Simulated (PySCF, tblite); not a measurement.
**C₅H₁₁ClGe: geometry, infrared bands and NMR shifts**

Wanted: the infrared bands and NMR shifts of C₅H₁₁ClGe (`C[CH2][Ge@@H]([Cl])[CH]1CC1`), by calculation.

The runs use tblite 0.8.0 and PySCF 2.14.0, with density-fitted response routines of our own; the level of theory stands in each step. All values are computed, except where a source is named. Atoms count from 0, in the outputs and in this text.

## 1. The molecule as given

18 atoms, charge 0, multiplicity 1; geometry from: force field or distance geometry start.

Bonds of the start (Å): C0–C1 1.52, C1–Ge2 1.96, Ge2–Cl3 2.17, Ge2–C4 1.95, C4–C5 1.52, C5–C6 1.53, C6–C4 1.53, C0–H7 1.11, C0–H8 1.11, C0–H9 1.12, C1–H10 1.10, C1–H11 1.12, Ge2–H12 1.54, C4–H13 1.10, C5–H14 1.11, C5–H15 1.11, C6–H16 1.11, C6–H17 1.11.

## 2. Relaxing the molecule with GFN2-xTB

The job: settings as JSON, then the geometry in Å.

```
{"job": {"kind": "relax", "xc": "GFN2-xTB", "basis": "xTB"}, "charge": 0, "multiplicity": 1}
C     -2.100100    -0.843900    -0.400400
C     -1.973100     0.384500     0.487800
Ge    -0.211400     1.205300     0.260000
Cl    -0.081600     2.973100     1.504400
C      1.177500    -0.057800     0.771000
C      1.643400    -0.952300    -0.371800
C      2.520100     0.205000     0.095600
H     -1.974800    -0.547000    -1.459900
H     -1.342500    -1.607000    -0.130400
H     -3.122100    -1.285700    -0.263700
H     -2.758400     1.119200     0.243400
H     -2.086800     0.076200     1.561800
H     -0.054300     1.624400    -1.217200
H      1.230200    -0.504300     1.775900
H      1.163200    -0.774200    -1.353700
H      2.006400    -1.949500    -0.033000
H      2.557800     1.058700    -0.607500
H      3.397700    -0.118500     0.699600
```

Started as:

```console
> OMP_NUM_THREADS=1 python probes_run.py task.json out
```

This one command runs all jobs of the session in turn.

The program printed:

```text
step      E/eV     max force
  0    -620.13638    1.328
  1    -620.29908    0.984
  2    -620.39694    0.508
  3    -620.42040    0.442
  4    -620.44726    0.359
  5    -620.46210    0.337
  6    -620.47286    0.276
  7    -620.47806    0.186
  8    -620.48192    0.143
  9    -620.48479    0.114
 10    -620.48700    0.110
 11    -620.48883    0.120
 12    -620.49088    0.118
 13    -620.49311    0.125
 14    -620.49488    0.100
 15    -620.49583    0.061
 16    -620.49637    0.046
 17    -620.49690    0.061
 18    -620.49748    0.077
 19    -620.49807    0.076
 20    -620.49866    0.064
 21    -620.49940    0.079
 22    -620.50039    0.117
 23    -620.50151    0.129
 24    -620.50245    0.094
 25    -620.50303    0.049
 26    -620.50341    0.051
 27    -620.50376    0.060
 28    -620.50407    0.056
 29    -620.50432    0.044
 30    -620.50454    0.044
 31    -620.50478    0.054
 32    -620.50502    0.054
 33    -620.50522    0.038
 34    -620.50535    0.024
 35    -620.50545    0.028
 36    -620.50558    0.041
 37    -620.50576    0.051
 38    -620.50601    0.051
 39    -620.50626    0.041
 40    -620.50643    0.025
 41    -620.50653    0.026
 42    -620.50661    0.023
 43    -620.50671    0.023
 44    -620.50679    0.021
 45    -620.50685    0.019
 46    -620.50689    0.018
 47    -620.50694    0.020
 48    -620.50699    0.019
 49    -620.50704    0.018
 50    -620.50708    0.021
 51    -620.50713    0.021
 52    -620.50718    0.021
 53    -620.50723    0.023
 54    -620.50728    0.016
 55    -620.50733    0.015
 56    -620.50738    0.019
 57    -620.50745    0.028
 58    -620.50753    0.029
 59    -620.50760    0.019
 60    -620.50766    0.019
 61    -620.50771    0.018
 62    -620.50775    0.019
 63    -620.50778    0.012
 64    -620.50779    0.010
```

The steps of the relaxation: (not every step is listed)

```
step  energy from step 0 (eV)  largest force (eV/Å)
   0                   0.0000                1.3285
   1                  -0.1627                0.9844
   2                  -0.2606                0.5082
   3                  -0.2840                0.4422
   4                  -0.3109                0.3590
   5                  -0.3257                0.3370
   6                  -0.3365                0.2764
   7                  -0.3417                0.1859
   8                  -0.3455                0.1427
  13                  -0.3567                0.1249
  18                  -0.3611                0.0767
  23                  -0.3651                0.1287
  28                  -0.3677                0.0558
  33                  -0.3688                0.0378
  38                  -0.3696                0.0510
  43                  -0.3703                0.0234
  48                  -0.3706                0.0188
  53                  -0.3709                0.0228
  58                  -0.3711                0.0292
  59                  -0.3712                0.0195
  60                  -0.3713                0.0193
  61                  -0.3713                0.0184
  62                  -0.3714                0.0193
  63                  -0.3714                0.0121
  64                  -0.3714                0.0098
```

Distances of close pairs at the start and the end, largest changes first:

```
   bond  before (Å)  after (Å)  change (Å)
Ge2–Cl3       2.166      2.121      -0.045
 C1–Ge2       1.957      2.000      +0.043
  C5–C6       1.525      1.490      -0.035
 C5–H15       1.114      1.080      -0.034
 C6–H17       1.113      1.080      -0.034
  C0–H9       1.122      1.089      -0.033
 C1–H11       1.123      1.092      -0.031
 Ge2–C4       1.946      1.974      +0.028
```

The final coordinates are the input of the step that follows.

## 3. Infrared spectrum with GFN2-xTB

The job: settings as JSON, then the geometry in Å.

```
{"job": {"kind": "ir", "xc": "GFN2-xTB", "basis": "xTB"}, "charge": 0, "multiplicity": 1}
C     -2.228555    -0.859336    -0.389465
C     -2.046348     0.381928     0.473784
Ge    -0.230497     1.199562     0.285730
Cl    -0.120753     2.876374     1.579781
C      1.253406    -0.031919     0.706632
C      1.763452    -0.962870    -0.355443
C      2.599456     0.190937     0.079678
H     -2.106579    -0.614112    -1.442636
H     -1.494065    -1.619031    -0.129595
H     -3.222756    -1.281042    -0.249269
H     -2.796279     1.130963     0.214663
H     -2.198009     0.131509     1.525530
H     -0.000175     1.736726    -1.129105
H      1.258402    -0.417949     1.719615
H      1.310940    -0.917465    -1.335973
H      2.060039    -1.958651    -0.059790
H      2.707761     1.021490    -0.604264
H      3.481802    -0.000797     0.671812
```

The program printed:

```text
mode    cm-1     km/mol
  1      34.8      0.21
  2      45.6      0.25
  3      84.4      0.54
  4     102.9      2.43
  5     108.9      1.82
  6     217.2      0.04
  7     235.2      1.16
  8     242.9      3.40
  9     283.8      5.91
 10     367.0     65.07
 11     503.3     28.59
 12     545.8     67.21
 13     612.3    110.38
 14     642.1    148.79
 15     730.3     89.96
 16     807.8      2.45
 17     833.9      8.41
 18     958.2      3.67
 19     966.0      9.75
 20     985.1     17.14
 21    1005.3     12.27
 22    1013.6     27.18
 23    1067.1      4.33
 24    1067.9      8.29
 25    1071.7      0.07
 26    1105.3      0.45
 27    1154.0      0.06
 28    1221.1      3.17
 29    1226.5      3.24
 30    1247.9      4.03
 31    1322.3      7.83
 32    1412.8      1.24
 33    1438.6      0.24
 34    1457.1      0.27
 35    1482.1      0.55
 36    1499.6      1.96
 37    1502.0      4.95
 38    1787.8    369.69
 39    2954.0     27.71
 40    2967.9     28.98
 41    3013.1     52.28
 42    3015.9     19.65
 43    3021.3     45.31
 44    3026.5     16.27
 45    3061.5     15.87
 46    3067.8     19.69
 47    3079.1     21.66
 48    3093.1     60.57
```

Hardware: 1 thread of Intel Xeon Platinum 8375C at 2.90GHz, shared host.

The strongest bands and the atoms that carry them (share of the mass-weighted mode):

```
cm⁻¹  km/mol                                  atoms
 367    65.1                     Cl3 59 %, Ge2 36 %
 546    67.2                      C1 48 %, Ge2 22 %
 612   110.4                               H12 70 %
 642   148.8                               H12 88 %
 730    90.0  H10 23 %, H11 22 %, H12 21 %, C1 16 %
1788   369.7                               H12 98 %
3013    52.3                                H9 84 %
3093    60.6                     H17 53 %, H15 23 %
```

## 4. Nuclear shieldings: PBE0/pcSseg-1

The job, as its differences from that of step 3:

```diff
@@ -1,2 +1,2 @@
-{"job": {"kind": "ir", "xc": "GFN2-xTB", "basis": "xTB"}, "charge": 0, "multiplicity": 1}
+{"job": {"kind": "nmr", "xc": "PBE0", "basis": "pcSseg-1"}, "charge": 0, "multiplicity": 1}
 C     -2.228555    -0.859336    -0.389465
```

Level: GIAO PBE0/pcSseg-1 NMR shielding, non-relativistic, gas phase.

The program printed:

```text
coarse grid: 66824 points
cycle   1  E = -2733.3575991285  dE = -1.210e-02  |g| = 9.719e-01  |ddm| = 3.785e+00
cycle   2  E = -2733.3082744184  dE =  4.932e-02  |g| = 1.074e+00  |ddm| = 1.252e+00
cycle   3  E = -2733.4569599059  dE = -1.487e-01  |g| = 8.582e-02  |ddm| = 7.939e-01
cycle   4  E = -2733.4582642666  dE = -1.304e-03  |g| = 2.105e-02  |ddm| = 1.026e-01
cycle   5  E = -2733.4583785719  dE = -1.143e-04  |g| = 3.835e-03  |ddm| = 2.770e-02
cycle   6  E = -2733.4583812881  dE = -2.716e-06  |g| = 1.528e-03  |ddm| = 4.232e-03
final grid: 139920 points
cycle   7  E = -2733.4583803746  dE =  2.109e-07  |g| = 1.903e-03  |ddm| = 3.946e-03
cycle   8  E = -2733.4583797783  dE =  5.963e-07  |g| = 2.481e-03  |ddm| = 4.093e-03
cycle   9  E = -2733.4583812985  dE = -1.520e-06  |g| = 1.534e-04  |ddm| = 2.295e-03
cycle  10  E = -2733.4583813033  dE = -4.844e-09  |g| = 2.455e-05  |ddm| = 1.365e-04
cycle  11  E = -2733.4583813035  dE = -1.301e-10  |g| = 3.324e-06  |ddm| = 2.231e-05
converged SCF energy = -2733.4583813035

GIAO shielding tensors (ppm)
atom      isotropic    diamagn.    paramagn.     s11        s22        s33       span
  0 C      176.199     248.449     -72.250    168.328    172.702    187.567     19.240
  1 C      166.050     250.884     -84.835    147.561    167.598    182.990     35.430
  2 Ge    1259.795    2755.618   -1495.823   1160.494   1293.550   1325.341    164.847
  3 Cl     995.186    1148.663    -153.477    959.806   1009.133   1016.620     56.814
  4 C      182.102     252.069     -69.967    148.962    172.756    224.589     75.627
  5 C      184.423     250.101     -65.678    157.578    179.713    215.979     58.401
  6 C      184.197     255.768     -71.571    153.017    178.409    221.165     68.149
  7 H       30.679      30.972      -0.293     26.222     28.966     36.849     10.627
  8 H       30.446      32.301      -1.855     24.502     31.194     35.642     11.140
  9 H       30.242      28.045       2.197     24.810     27.165     38.752     13.942
 10 H       30.261      29.788       0.474     24.408     29.634     36.742     12.335
 11 H       30.237      30.904      -0.667     25.274     29.775     35.662     10.387
 12 H       26.965      29.590      -2.625     20.978     22.479     37.439     16.461
 13 H       31.458      32.286      -0.828     24.236     28.482     41.656     17.420
 14 H       31.429      31.917      -0.488     25.194     29.517     39.577     14.383
 15 H       30.992      30.311       0.681     25.309     25.927     41.740     16.431
 16 H       31.320      31.687      -0.367     24.798     29.305     39.857     15.059
 17 H       30.931      30.250       0.681     24.875     26.039     41.878     17.003
```

It took 40 s on 1 thread of Intel Xeon Platinum 8375C at 2.90GHz, shared host; peak memory 1 GiB.

The references, computed at this level on geometries of the same kind, shield at (ppm): 1H TMS 31.72, 13C TMS 186.9, 73Ge GeMe4 1331, 35Cl HCl 950. Their shielding less the atom's gives the shift. The references are single molecules in the gas phase. Atoms listed in one row are averaged.

```
     atoms                                environment  σ (ppm)  δ (ppm)
        C1                       sp3 CH2 bonded to Ge    166.0     20.9
        C0                              methyl carbon    176.2     10.7
        C4                 three-membered-ring carbon    182.1      4.8
        C6                 three-membered-ring carbon    184.2      2.7
        C5                 three-membered-ring carbon    184.4      2.5
       H12  hydrogen on a germanium bonded to 2 C, Cl    26.97     4.75
       H11        hydrogen on an sp3 CH2 bonded to Ge    30.24     1.48
       H10        hydrogen on an sp3 CH2 bonded to Ge    30.26     1.46
H7, H8, H9                hydrogen on a methyl carbon    30.46     1.26
       H17   hydrogen on a three-membered-ring carbon    30.93     0.79
       H15   hydrogen on a three-membered-ring carbon    30.99     0.72
       H16   hydrogen on a three-membered-ring carbon    31.32     0.40
       H14   hydrogen on a three-membered-ring carbon    31.43     0.29
       H13   hydrogen on a three-membered-ring carbon    31.46     0.26
       Ge2             germanium bonded to 2 C, Cl, H     1260       71
       Cl3                      chlorine bonded to Ge      995      -45
```

Charges from the same density, by scheme (e):

```
atoms  Mulliken    IAO  Hirshfeld  ESP fit
   C0     -0.28  -0.41      -0.12    -0.16
   C1     -0.51  -0.49      -0.14    -0.03
  Ge2      0.75   0.81       0.39     0.15
  Cl3     -0.36  -0.33      -0.18    -0.22
   C4     -0.56  -0.39      -0.13    -0.04
   C5     -0.19  -0.28      -0.09    -0.22
   C6     -0.17  -0.28      -0.09    -0.43
```

Mayer bond orders: C0–C1 1.03, C1–Ge2 0.97, Ge2–Cl3 0.94, Ge2–C4 0.88, C4–C5 0.93, C5–C6 0.98, C6–C4 0.93.

Ring of atoms C4, C5, C6: NICS(0) -44.2, NICS(1) -8.7, NICS(1)zz -23.1 ppm (means of both faces).

In rings of three or four atoms NICS is ruled by the nearby σ bonds, so it says little on aromaticity.

## 5. What came out

```
                                                              quantity                                                     value
                             strongest single infrared mode (GFN2-xTB)                                     1788 cm⁻¹, 370 km/mol
                                          zero-point energy (GFN2-xTB)                                             89.6 kcal/mol
                                13C shifts against TMS (PBE0/pcSseg-1)                             20.9, 10.7, 4.8, 2.7, 2.5 ppm
1H shifts against TMS (PBE0/pcSseg-1, means over atoms taken as alike)  4.75, 1.48, 1.46, 1.26, 0.79, 0.72, 0.40, 0.29, 0.26 ppm
                             73Ge shifts against GeMe4 (PBE0/pcSseg-1)                                                    71 ppm
                               35Cl shifts against HCl (PBE0/pcSseg-1)                                                   -45 ppm
```

In words: The optimisation took 64 steps and gained 0.371 eV; among the close pairs (by a distance rule), Ge2–Cl3 changed most, from 2.166 to 2.121 Å. All 48 modes are real, so the xTB geometry is a minimum. The strongest single mode, at 1788 cm⁻¹, moves mainly H12. GFN2-xTB is a fitted tight-binding method: band positions and strengths are rough. Its intensities can rank the bands wrongly. At PBE0/pcSseg-1: The largest span, 165 ppm, is at Ge2, where the paramagnetic term is -1496 ppm. Spin-orbit coupling is left out, which matters for shieldings and couplings at and beside the heavy atoms.
